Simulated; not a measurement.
# CaIr2: a trial structure relaxed, part 2 of 2

Aim: relax CaIr2 from this start, ThSi2 type (I4_1/amd, No. 141), and see where it ends.

DFT PBE, scalar-relativistic, plane waves, PAW.

### 4 The relaxation

File input.yaml:

```yaml
crystal:
  lattice:
    - [-2.1003469428, 2.1003469428, 7.3385257205]
    - [2.1003469428, -2.1003469428, 7.3385257205]
    - [2.1003469428, 2.1003469428, -7.3385257205]
  atoms:
    - { symbol: Ca, position: [0.0, 0.0, 0.0] }
    - { symbol: Ca, position: [0.75, 0.25, 0.5] }
    - { symbol: Ir, position: [0.4186575007, 0.4186575007, 0.0] }
    - { symbol: Ir, position: [0.1686575007, 0.6686575007, 0.5] }
    - { symbol: Ir, position: [0.3313424993, 0.8313424993, 0.5] }
    - { symbol: Ir, position: [0.5813424993, 0.5813424993, 0.0] }
basis:
  ecutwfc: 420
kpoints:
  mp_grid: { grid: [12, 12, 12] }
hamiltonian:
  xc: pbe
scf:
  occupations: { method: gaussian, width: 0.1 }
output:
  forces: true
  stress: true
  eigenvalues: true
relax:
  adjacent_minimum: "off"
  f_tol: 0.01
  max_steps: 80
  cell: { stress_tol: 0.05 }
```

The run is started by

```console
> dft run input.yaml --threads 1 --pin off --max-ram 2560MiB --backend cpu --events-out ev --progress --plain --runs-dir out
```

The program printed:

```text
Warning: RAYON_NUM_THREADS=1 ignored (pool sized by the plan → 1); use --threads N
basis.fft_grid_basis auto: the FFT boxes are laid along the combinations [[1, 0, 1], [0, 1, 1], [0, 0, 1]] of the cell's own vectors, 4.201, 4.201 and 7.917 Å long. The dense box has 30×30×54 points. Along the cell's own vectors, as sized, it would have 54×54×54, 3.24 times as many. Of the 16 symmetry operations that the crystal satisfies within crystal.symmetry.tolerance (time reversal apart; of a slab, those that keep its plane) the dense box along the cell's own vectors carries 16, and the one as laid loses 12 of those. basis.fft_grid_basis: typed keeps the cell's own vectors: state it where this run's energies or levels are differenced outside the engine with another run's, or held beside a run that keeps those vectors.
Engine: dft, x86_64-unknown-linux-gnu
Pseudopotentials: kind: paw
Pseudopotential: Ca, paw, valence charge 10, recommended cutoff 420 eV (normal), Ca.paw
Pseudopotential: Ir, paw, valence charge 17, recommended cutoff 420 eV (normal), Ir.paw
Functional definition: PBE
  parameter kappa = 0.804
  parameter beta = 0.06672455060314922
  exchange = pbe_x(kappa = kappa, mu = beta*pi^2/3)
  correlation = pbe_c(beta = beta)
Crystal: 6 atoms, lattice volume = 129.494 Å³
Basis set: ecut = 420 eV, 2533 PW (Γ), FFT grids on a1+a3, a2+a3, a3, exchange–correlation on 60×60×108 points (8 copies of the dense FFT grid, shifted against one another)
Bands: 53, of which v1, the nominal top of the filled ones, is band 44 counted from 1 (43 counted from 0)
Symmetry: 16 space group operations
Space group: I41/amd (ITA 141), of the structure as read, at distance tolerance 5.1e-5 Å
k-points: 163 of 1728
Non-local potential: Ca, projectors of the file, l = 0: 3, l = 1: 2, l = 2: 2
Non-local potential: Ir, projectors of the file, l = 0: 3, l = 1: 2, l = 2: 2, l = 3: 1
PAW form: soft (Blöchl's): semilocal exchange-correlation on the pseudo side does not see the compensation charge
PAW one-centre angular grid: Ca, 110 points (default); XC on 64 Gauss nodes
PAW one-centre angular grid: Ir, 590 points (default); XC on 64 Gauss nodes
Initial density: superposition of atomic densities (neutral atoms: chi_scale 0, normalization atom), corrected by the library's trained network
Initial wavefunctions: pseudopotential atomic-orbital guess
Functional: x = pbe(κ = 0.804, μ = 0.2195149727645171), c = pbe(β = 0.06672455060314922)
SCF iter   1: F=—  HF=-51376.231960 eV  |F-HF|=—  |Δ(HF+E_count)|=         —  Δρ=7.89e-3  dr2=3.47e-2  ethr=1.77e-3  ⟨swp⟩=8.0  Hψ=33721  notcnv=0  defer=8
preconditioner: auto → Kerker (q_TF=auto, 2.558 Å⁻¹)  [metal: Δε(μ)=0.024 eV  Ē_g=9.428 eV  σ=0.100 eV  W_gap=0.13  n_scr=32 (ndim 8)  ℏωp=23.5 eV  f_vac=0.000  D(μ)=3.71/eV (n_scr^D=24)]
SCF iter   2: F=—  HF=-51376.228697 eV  |F-HF|=—  |Δ(HF+E_count)|=   3.26e-3  Δρ=3.69e-3  dr2=8.21e-3  ethr=3.94e-5  ⟨swp⟩=1.3  Hψ=10001  notcnv=0  defer=14
SCF iter   3: F=—  HF=-51376.228791 eV  |F-HF|=—  |Δ(HF+E_count)|=   9.40e-5  Δρ=7.06e-4  dr2=6.33e-4  ethr=9.33e-6  ⟨swp⟩=2.7  Hψ=14432  notcnv=0  defer=14
SCF iter   4: F=—  HF=-51376.228933 eV  |F-HF|=—  |Δ(HF+E_count)|=   1.42e-4  Δρ=2.17e-4  dr2=8.77e-5  ethr=7.19e-7  ⟨swp⟩=2.1  Hψ=10770  notcnv=0  defer=14
SCF iter   5: F=—  HF=-51376.228950 eV  |F-HF|=—  |Δ(HF+E_count)|=   1.67e-5  Δρ=5.73e-5  dr2=5.60e-6  ethr=9.97e-8  ⟨swp⟩=2.1  Hψ=11155  notcnv=0  defer=14
SCF iter   6: F=—  HF=-51376.228951 eV  |F-HF|=—  |Δ(HF+E_count)|=   1.54e-6  Δρ=1.52e-5  dr2=4.74e-7  ethr=6.36e-9  ⟨swp⟩=2.0  Hψ=11403  notcnv=0  defer=14
SCF iter   7: F=-51376.228951 eV  HF=-51376.228951 eV  |F-HF|=6.45e-9  |Δ(HF+E_count)|=   5.55e-8  Δρ=4.85e-6  dr2=5.12e-8  ethr=1.14e-10  ⟨swp⟩=8.5  Hψ=33563  notcnv=0
SCF 1 converged in 7 iterations: F = -51376.228951 eV  dr2 = 5.12e-8
relax step   1: F+E_penalty+E_count = -51376.22895132 eV  Δ(F+E_penalty+E_count) = +0.000e0 eV  max|allowed force component| = 7.825e-3 eV/Å  Δτ_max = 0.0000 Å  P = +0.086 GPa  Ω = 129.494 Å³  (7 SCF iters, dr2 threshold 1.00e-7 eV, accepted)
Crystal: 6 atoms, lattice volume = 129.748 Å³
Basis set: ecut = 420 eV, 2525 PW (Γ), FFT grids on a1+a3, a2+a3, a3, exchange–correlation on 60×60×108 points (8 copies of the dense FFT grid, shifted against one another)
Initial density: handed on by an earlier stage of this run
Initial wavefunctions: those handed on with the density
iter 1 solved again at ethr=2.04e-7 eV; its pass at ethr=3.10e-3 eV (dr2=1.80e-4 eV) is discarded
SCF iter   1: F=—  HF=-51376.229167 eV  |F-HF|=—  |Δ(HF+E_count)|=         —  Δρ=3.69e-4  dr2=1.85e-4  ethr=2.04e-7  ⟨swp⟩=2.9  Hψ=41083  notcnv=0
preconditioner: auto → Kerker (q_TF=auto, 2.557 Å⁻¹)  [metal: Δε(μ)=0.009 eV  Ē_g=9.421 eV  σ=0.100 eV  W_gap=0.05  n_scr=32 (ndim 8)  ℏωp=23.5 eV  f_vac=0.000  D(μ)=3.98/eV (n_scr^D=32)]
SCF iter   2: F=—  HF=-51376.229131 eV  |F-HF|=—  |Δ(HF+E_count)|=   3.69e-5  Δρ=1.93e-4  dr2=5.78e-5  ethr=2.04e-7  ⟨swp⟩=1.1  Hψ=8730  notcnv=0
SCF iter   3: F=—  HF=-51376.229121 eV  |F-HF|=—  |Δ(HF+E_count)|=   9.89e-6  Δρ=3.73e-5  dr2=3.50e-6  ethr=6.57e-8  ⟨swp⟩=2.0  Hψ=11477  notcnv=0
SCF iter   4: F=—  HF=-51376.229129 eV  |F-HF|=—  |Δ(HF+E_count)|=   8.10e-6  Δρ=1.13e-5  dr2=1.69e-7  ethr=3.97e-9  ⟨swp⟩=2.0  Hψ=11564  notcnv=0
iter 5 did not close the SCF: its close was put off for the readings that it lacked (scf_convergence_deferred on its scf_iter line)
SCF iter   5: F=-51376.229129 eV  HF=-51376.229129 eV  |F-HF|=6.07e-9  |Δ(HF+E_count)|=   1.67e-8  Δρ=3.24e-6  dr2=1.07e-8  ethr=1.92e-10  ⟨swp⟩=2.1  Hψ=12135  notcnv=0
SCF iter   6: F=-51376.229129 eV  HF=-51376.229129 eV  |F-HF|=4.58e-10  |Δ(HF+E_count)|=   6.87e-9  Δρ=7.48e-7  dr2=7.47e-10  ethr=1.22e-11  ⟨swp⟩=1.7  Hψ=24783  notcnv=0
SCF 2 converged in 6 iterations: F = -51376.229129 eV  dr2 = 7.47e-10
relax step   2: F+E_penalty+E_count = -51376.22912882 eV  Δ(F+E_penalty+E_count) = -1.775e-4 eV  max|allowed force component| = 1.741e-2 eV/Å  Δτ_max = 0.0015 Å  P = -0.066 GPa  Ω = 129.748 Å³  energy of the carried Pulay correction = -4.701e-5 eV  (6 SCF iters, dr2 threshold 5.78e-8 eV, accepted)
Crystal: 6 atoms, lattice volume = 129.690 Å³
iter 1 solved again at ethr=1.54e-8 eV; its pass at ethr=3.10e-3 eV (dr2=1.35e-5 eV) is discarded
SCF iter   1: F=—  HF=-51376.229180 eV  |F-HF|=—  |Δ(HF+E_count)|=         —  Δρ=1.38e-4  dr2=1.66e-5  ethr=1.54e-8  ⟨swp⟩=2.1  Hψ=36233  notcnv=0
preconditioner: auto → Kerker (q_TF=auto, 2.558 Å⁻¹)  [metal: Δε(μ)=0.009 eV  Ē_g=9.424 eV  σ=0.100 eV  W_gap=0.05  n_scr=32 (ndim 8)  ℏωp=23.5 eV  f_vac=0.000  D(μ)=4.00/eV (n_scr^D=32)]
SCF iter   2: F=—  HF=-51376.229183 eV  |F-HF|=—  |Δ(HF+E_count)|=   3.68e-6  Δρ=6.12e-5  dr2=3.98e-6  ethr=1.54e-8  ⟨swp⟩=1.9  Hψ=11044  notcnv=0
SCF iter   3: F=—  HF=-51376.229182 eV  |F-HF|=—  |Δ(HF+E_count)|=   1.00e-6  Δρ=1.03e-5  dr2=2.45e-7  ethr=4.52e-9  ⟨swp⟩=2.0  Hψ=11309  notcnv=0
iter 4 did not close the SCF: its close was put off for the readings that it lacked (scf_convergence_deferred on its scf_iter line)
SCF iter   4: F=-51376.229182 eV  HF=-51376.229182 eV  |F-HF|=3.62e-9  |Δ(HF+E_count)|=   6.26e-8  Δρ=3.24e-6  dr2=1.54e-8  ethr=2.78e-10  ⟨swp⟩=2.0  Hψ=11447  notcnv=0
iter 5 did not close the SCF: its close was put off for the readings that it lacked (scf_convergence_deferred on its scf_iter line)
SCF iter   5: F=-51376.229182 eV  HF=-51376.229182 eV  |F-HF|=3.64e-11  |Δ(HF+E_count)|=   2.34e-9  Δρ=9.06e-7  dr2=1.16e-9  ethr=1.75e-11  ⟨swp⟩=2.0  Hψ=11924  notcnv=0
SCF iter   6: F=-51376.229182 eV  HF=-51376.229182 eV  |F-HF|=3.64e-11  |Δ(HF+E_count)|=  1.09e-10  Δρ=2.56e-7  dr2=8.24e-11  ethr=1.32e-12  ⟨swp⟩=1.1  Hψ=24343  notcnv=0
SCF 3 converged in 6 iterations: F = -51376.229182 eV  dr2 = 8.24e-11
relax step   3: F+E_penalty+E_count = -51376.22918235 eV  Δ(F+E_penalty+E_count) = -5.353e-5 eV  max|allowed force component| = 9.669e-3 eV/Å  Δτ_max = 0.0006 Å  P = +0.001 GPa  Ω = 129.690 Å³  energy of the carried Pulay correction = -3.018e-5 eV  (6 SCF iters, dr2 threshold 1.89e-8 eV, accepted)
Initial wavefunctions: pseudopotential atomic-orbital guess (no wavefunctions were taken with the density)
iter 1 solved again at ethr=5.00e-7 eV; its pass at ethr=3.10e-3 eV (dr2=4.40e-4 eV) is discarded
SCF iter   1: F=—  HF=-51376.229204 eV  |F-HF|=—  |Δ(HF+E_count)|=         —  Δρ=1.73e-5  dr2=1.38e-8  ethr=5.00e-7  ⟨swp⟩=3.0  Hψ=51948  notcnv=0
eigensolver tolerance schedule: the retry pair's looser diagonalisation over-reported the residual by 31961.97 of it (diagonalisation noise at an unbounded share of the residual, at the tolerance the schedule requests for it); recorded, not acted on — ethr = c·dr2/N_el stays at c = 1.0e-1
SCF iter   2: F=—  HF=-51376.229214 eV  |F-HF|=—  |Δ(HF+E_count)|=   1.04e-5  Δρ=8.79e-6  dr2=3.41e-9  ethr=1.56e-11  ⟨swp⟩=3.0  Hψ=19556  notcnv=0
SCF iter   3: F=—  HF=-51376.229215 eV  |F-HF|=—  |Δ(HF+E_count)|=   7.98e-7  Δρ=6.86e-7  dr2=7.38e-11  ethr=3.88e-12  ⟨swp⟩=2.3  Hψ=13233  notcnv=0
iter 4 did not close the SCF: its close was put off for the readings that it lacked (scf_convergence_deferred on its scf_iter line)
SCF iter   4: F=-51376.229215 eV  HF=-51376.229215 eV  |F-HF|=1.46e-11  |Δ(HF+E_count)|=   3.97e-9  Δρ=1.15e-7  dr2=9.89e-12  ethr=1.00e-12  ⟨swp⟩=1.0  Hψ=8639  notcnv=0
iter 5 did not close the SCF: its close was put off for the readings that it lacked (scf_convergence_deferred on its scf_iter line)
SCF iter   5: F=-51376.229215 eV  HF=-51376.229215 eV  |F-HF|=7.28e-12  |Δ(HF+E_count)|=  2.18e-11  Δρ=2.69e-8  dr2=1.17e-12  ethr=1.00e-12  ⟨swp⟩=1.0  Hψ=8639  notcnv=0
iter 6 did not close the SCF: its close was put off for the readings that it lacked (scf_convergence_deferred on its scf_iter line)
SCF iter   6: F=-51376.229215 eV  HF=-51376.229215 eV  |F-HF|=1.46e-11  |Δ(HF+E_count)|=  7.28e-12  Δρ=8.72e-9  dr2=1.33e-13  ethr=1.00e-12  ⟨swp⟩=1.0  Hψ=8639  notcnv=0
iter 7 did not close the SCF: its close was put off for the readings that it lacked (scf_convergence_deferred on its scf_iter line)
SCF iter   7: F=-51376.229215 eV  HF=-51376.229215 eV  |F-HF|=1.46e-11  |Δ(HF+E_count)|=    0.00e0  Δρ=3.33e-9  dr2=1.46e-14  ethr=1.00e-12  ⟨swp⟩=1.0  Hψ=8639  notcnv=0
SCF iter   8: F=-51376.229215 eV  HF=-51376.229215 eV  |F-HF|=1.46e-11  |Δ(HF+E_count)|=  1.46e-11  Δρ=1.00e-9  dr2=1.55e-15  ethr=1.00e-12  ⟨swp⟩=1.0  Hψ=17960  notcnv=0
SCF 4 converged in 8 iterations: F = -51376.229215 eV  dr2 = 1.55e-15
relax step   4: F+E_penalty+E_count = -51376.22921474 eV  Δ(F+E_penalty+E_count) = -3.239e-5 eV  max|allowed force component| = 9.706e-3 eV/Å  Δτ_max = 0.0000 Å  P = +0.000 GPa  Ω = 129.690 Å³  stress off target by 2.52e-2 GPa  SCF on the basis re-selected at this cell (its energy is not comparable with the rows above)  (8 SCF iters)
basis re-selected at this cell: Δ(F+E_penalty+E_count) = -3.239e-5 eV, ΔP = -0.000 GPa vs the last step (what re-selecting the basis moved, of the pressure what is left beyond the Pulay correction that the steps carried, after the strain that the cell walked since its last selection, with what the two solves' SCF thresholds leave and, on support functions, any second-order correction that the steps lacked; it is no measure of the basis error at this ecutwfc). This SCF's stress stands 2.52e-2 GPa from its target on what of the cell is left free (relax.cell.stress_tol is 5.00e-2 GPa) and its largest allowed force component is 9.71e-3 eV/Å (relax.f_tol is 1.00e-2 eV/Å): within both
SCF converged after 8 iterations
Free energy (F): -51376.229215 eV
Harris-Foulkes:  -51376.229215 eV  (|F-HF|=1.46e-11)
Internal energy: -51376.209225 eV  (E = F + TS)
E sigma→0 (E₀):  -51376.219220 eV
Entropy (-TS):   -0.019990 eV (-3.332 meV/atom)
Fermi energy:    13.423251 eV
--- Per-component energies (eV) ---
  E_band       = -1256.494625
  E_kinetic    = 3038.011725
  E_local      = -8912.765709  (includes V_loc(G=0)·N_el)
  E_nonlocal   = 425.357908
  E_hartree    = 3394.270474
  E_xc         = -1341.674855
  E_vxc        = -1536.167345  (∫ρ·V_xc dr)
  E_paw        = -38611.876611  (= ΣΔE_a)
  E_vpaw       = -1059.472379  (= ΣTr[D̂ρ^β])
  E_aug_tail   = 0.000223  (compensation charges beyond the density's cutoff)
  E_ewald      = -9367.532381
  E_smearing   = -0.019990  (= −TS)
  E_closure    = -0.000000  (closes the sum)
  Σ components = -51376.229215   (vs F -51376.229215, Δ=0.00e0)
--- Forces (eV/Å), atoms counted from 1 ---
  atom   1  Ca     0.00000000     0.00000000     0.00000000
  atom   2  Ca     0.00000000    -0.00000000     0.00000000
  atom   3  Ir     0.00000000     0.00000000    -0.00970606
  atom   4  Ir     0.00000000     0.00000000    -0.00970606
  atom   5  Ir     0.00000000     0.00000000     0.00970606
  atom   6  Ir     0.00000000     0.00000000     0.00970606
  max |Σ_I F_I| component: 4.99e-18 eV/Å
--- Stress (GPa, compression-positive) ---
       -0.012392       0.000000       0.000000
        0.000000      -0.012392      -0.000000
        0.000000       0.000000       0.025220
  P = ⅓ Tr σ = 0.0001 GPa (0.001 kbar)
--- Band table (eV; the first three rows and the last of 163) ---
  k-point 0: bands = ["-78.5765", "-78.5178", "-78.4956", "-78.4365", "-36.0766", "-35.9107", "-35.9107", "-35.8761", "-35.3708", "-35.1725", "-35.1725", "-35.1611", "-35.0761", "-35.0761", "-34.9791", "-34.9791", "-26.6788", "-26.6746", "-7.7616", "-7.7010", "-7.6915", "-7.6915", "-7.6858", "-7.6858", "6.2481", "8.1646", "8.4654", "9.2075", "9.2075", "9.7770", "9.9379", "9.9474", "10.1890", "10.2738", "10.2738", "10.4550", "10.4715", "10.8560", "12.0450", "12.0450", "12.1762", "12.6522", "12.6679", "13.0379", "13.0379", "13.7378", "15.3993", "16.6313", "16.6313", "16.6741", "17.0213", "17.0213", "17.6150"]
  k-point 1: bands = ["-78.5751", "-78.5164", "-78.4970", "-78.4379", "-36.0781", "-35.9562", "-35.9044", "-35.8211", "-35.3893", "-35.1785", "-35.1638", "-35.1582", "-35.0763", "-35.0738", "-34.9811", "-34.9811", "-26.6783", "-26.6744", "-7.7593", "-7.7025", "-7.6946", "-7.6929", "-7.6902", "-7.6884", "6.3701", "8.1488", "8.5052", "9.0357", "9.1230", "9.7958", "9.9730", "10.1233", "10.1748", "10.2282", "10.2765", "10.4385", "10.7399", "10.8636", "11.9912", "12.0390", "12.2204", "12.5671", "12.6776", "12.8429", "13.1872", "13.8025", "15.4162", "16.4301", "16.6067", "16.6951", "16.8661", "17.0305", "17.7816"]
  k-point 2: bands = ["-78.5711", "-78.5123", "-78.5011", "-78.4419", "-36.0822", "-36.0049", "-35.8854", "-35.7447", "-35.4356", "-35.1977", "-35.1500", "-35.1454", "-35.0755", "-35.0678", "-34.9871", "-34.9869", "-26.6772", "-26.6740", "-7.7535", "-7.7078", "-7.7024", "-7.7012", "-7.6960", "-7.6953", "6.7090", "8.1145", "8.6086", "8.7850", "9.0213", "9.7134", "9.8289", "10.1382", "10.1884", "10.2825", "10.5219", "10.7537", "10.7714", "11.2967", "11.8679", "12.0195", "12.3466", "12.3866", "12.4510", "12.8007", "13.4663", "13.8820", "15.4032", "15.9841", "16.2118", "16.3619", "16.9801", "17.1258", "18.1582"]
  k-point 162: bands = ["-78.5567", "-78.5567", "-78.4565", "-78.4565", "-35.9908", "-35.9908", "-35.9109", "-35.9109", "-35.2515", "-35.2515", "-35.1602", "-35.1602", "-35.0956", "-35.0956", "-34.9716", "-34.9716", "-26.6766", "-26.6766", "-7.7317", "-7.7317", "-7.6917", "-7.6917", "-7.6856", "-7.6856", "7.0435", "7.0435", "8.7421", "8.7421", "9.2045", "9.2045", "10.0633", "10.0633", "10.2366", "10.2366", "10.4393", "10.4393", "11.5033", "11.5033", "11.5646", "11.5646", "11.9892", "11.9892", "13.2502", "13.2502", "13.5725", "13.5725", "16.3303", "16.3303", "16.6455", "16.6455", "17.0914", "17.0914", "17.6129"]
--- Relaxed structure (3 steps of the walk, 3 accepted, 1 SCFs on fresh bases) ---
  F+E_penalty+E_count = -51376.22921474 eV   max|allowed force component| = 9.706e-3 eV/Å   (the final SCF, on the basis selected at the relaxed cell)
  cell:  # Å, volume = 129.6903 Å³
    - [-2.1036451958374793, 2.1036451958374793, 7.326598454714481]
    - [2.1036451958374793, -2.1036451958374793, 7.326598454714481]
    - [2.1036451958374793, 2.1036451958374793, -7.326598454714481]
  atoms:
    - { symbol: Ca, position: [1.2311761855391129e-21, 1.2311761855391174e-21, 2.387911473721706e-36] }
    - { symbol: Ca, position: [0.75, 0.25, 0.5] }
    - { symbol: Ir, position: [0.41851968669731526, 0.41851968669731526, -4.059630995395606e-37] }
    - { symbol: Ir, position: [0.16851968669731518, 0.6685196866973152, 0.5] }
    - { symbol: Ir, position: [0.3314803133026847, 0.8314803133026847, 0.5] }
    - { symbol: Ir, position: [0.5814803133026848, 0.5814803133026848, 2.1287395005136506e-35] }
```

It took 3.6 min on 1 thread of Intel Xeon at 2.80GHz (Skylake/Cascade Lake), shared host; peak memory 0.96 GiB.

The steps of the relaxation:

```csv
step,E - E(step 1) (eV/cell),largest force component (eV/Å),pressure (GPa),volume (Å³)
1,0.0000,0.0078,0.09,129.49
2,-0.0002,0.0174,-0.07,129.75
3,-0.0002,0.0097,0.00,129.69
4,-0.0003,0.0097,0.00,129.69
```

Step 1 is the start. Step 4 repeats the geometry before it on a plane-wave basis chosen anew for that cell, so its energy need not be comparable with the rows above.

Lengths and angles in the start's conventional setting:

|  | before | after | change |
| --- | --- | --- | --- |
| a (Å) | 4.201 | 4.207 | +0.2 % |
| b (Å) | 4.201 | 4.207 | +0.2 % |
| c (Å) | 14.677 | 14.653 | -0.2 % |
| volume (Å³/atom) | 21.58 | 21.62 | +0.2 % |
| shortest distance (Å) | 2.388 | 2.388 | 0.0 % |
| space group (0.01 Å) | I4_1/amd | I4_1/amd | same |

Forces and stress were held to the start's 16 operations: a distortion of lower symmetry was not tested.

### 5 Results

This closing draws on all 2 parts. Changes of volume or cell count from the first structure of part 1.

Formation energies count from the elements, computed with the same settings in runs not shown here.

| quantity | value |
| --- | --- |
| cell (conventional) | a = 4.207 Å, b = 4.207 Å, c = 14.653 Å, α = 90.00°, β = 90.00°, γ = 90.00° |
| space group | I4_1/amd (No. 141) |
| volume | 21.62 Å³/atom |
| gap on the mesh | none (metal) |
| formation energy from the elements | -0.208 eV/atom |

**Reading.** The space group stayed I4_1/amd, and from the first guess the volume went from 18.00 to 21.62 Å³/atom. With -0.21 eV/atom it lies under the elements, which doesn't yet make it stable against other compounds of them. The runs treat Ir without spin-orbit coupling.
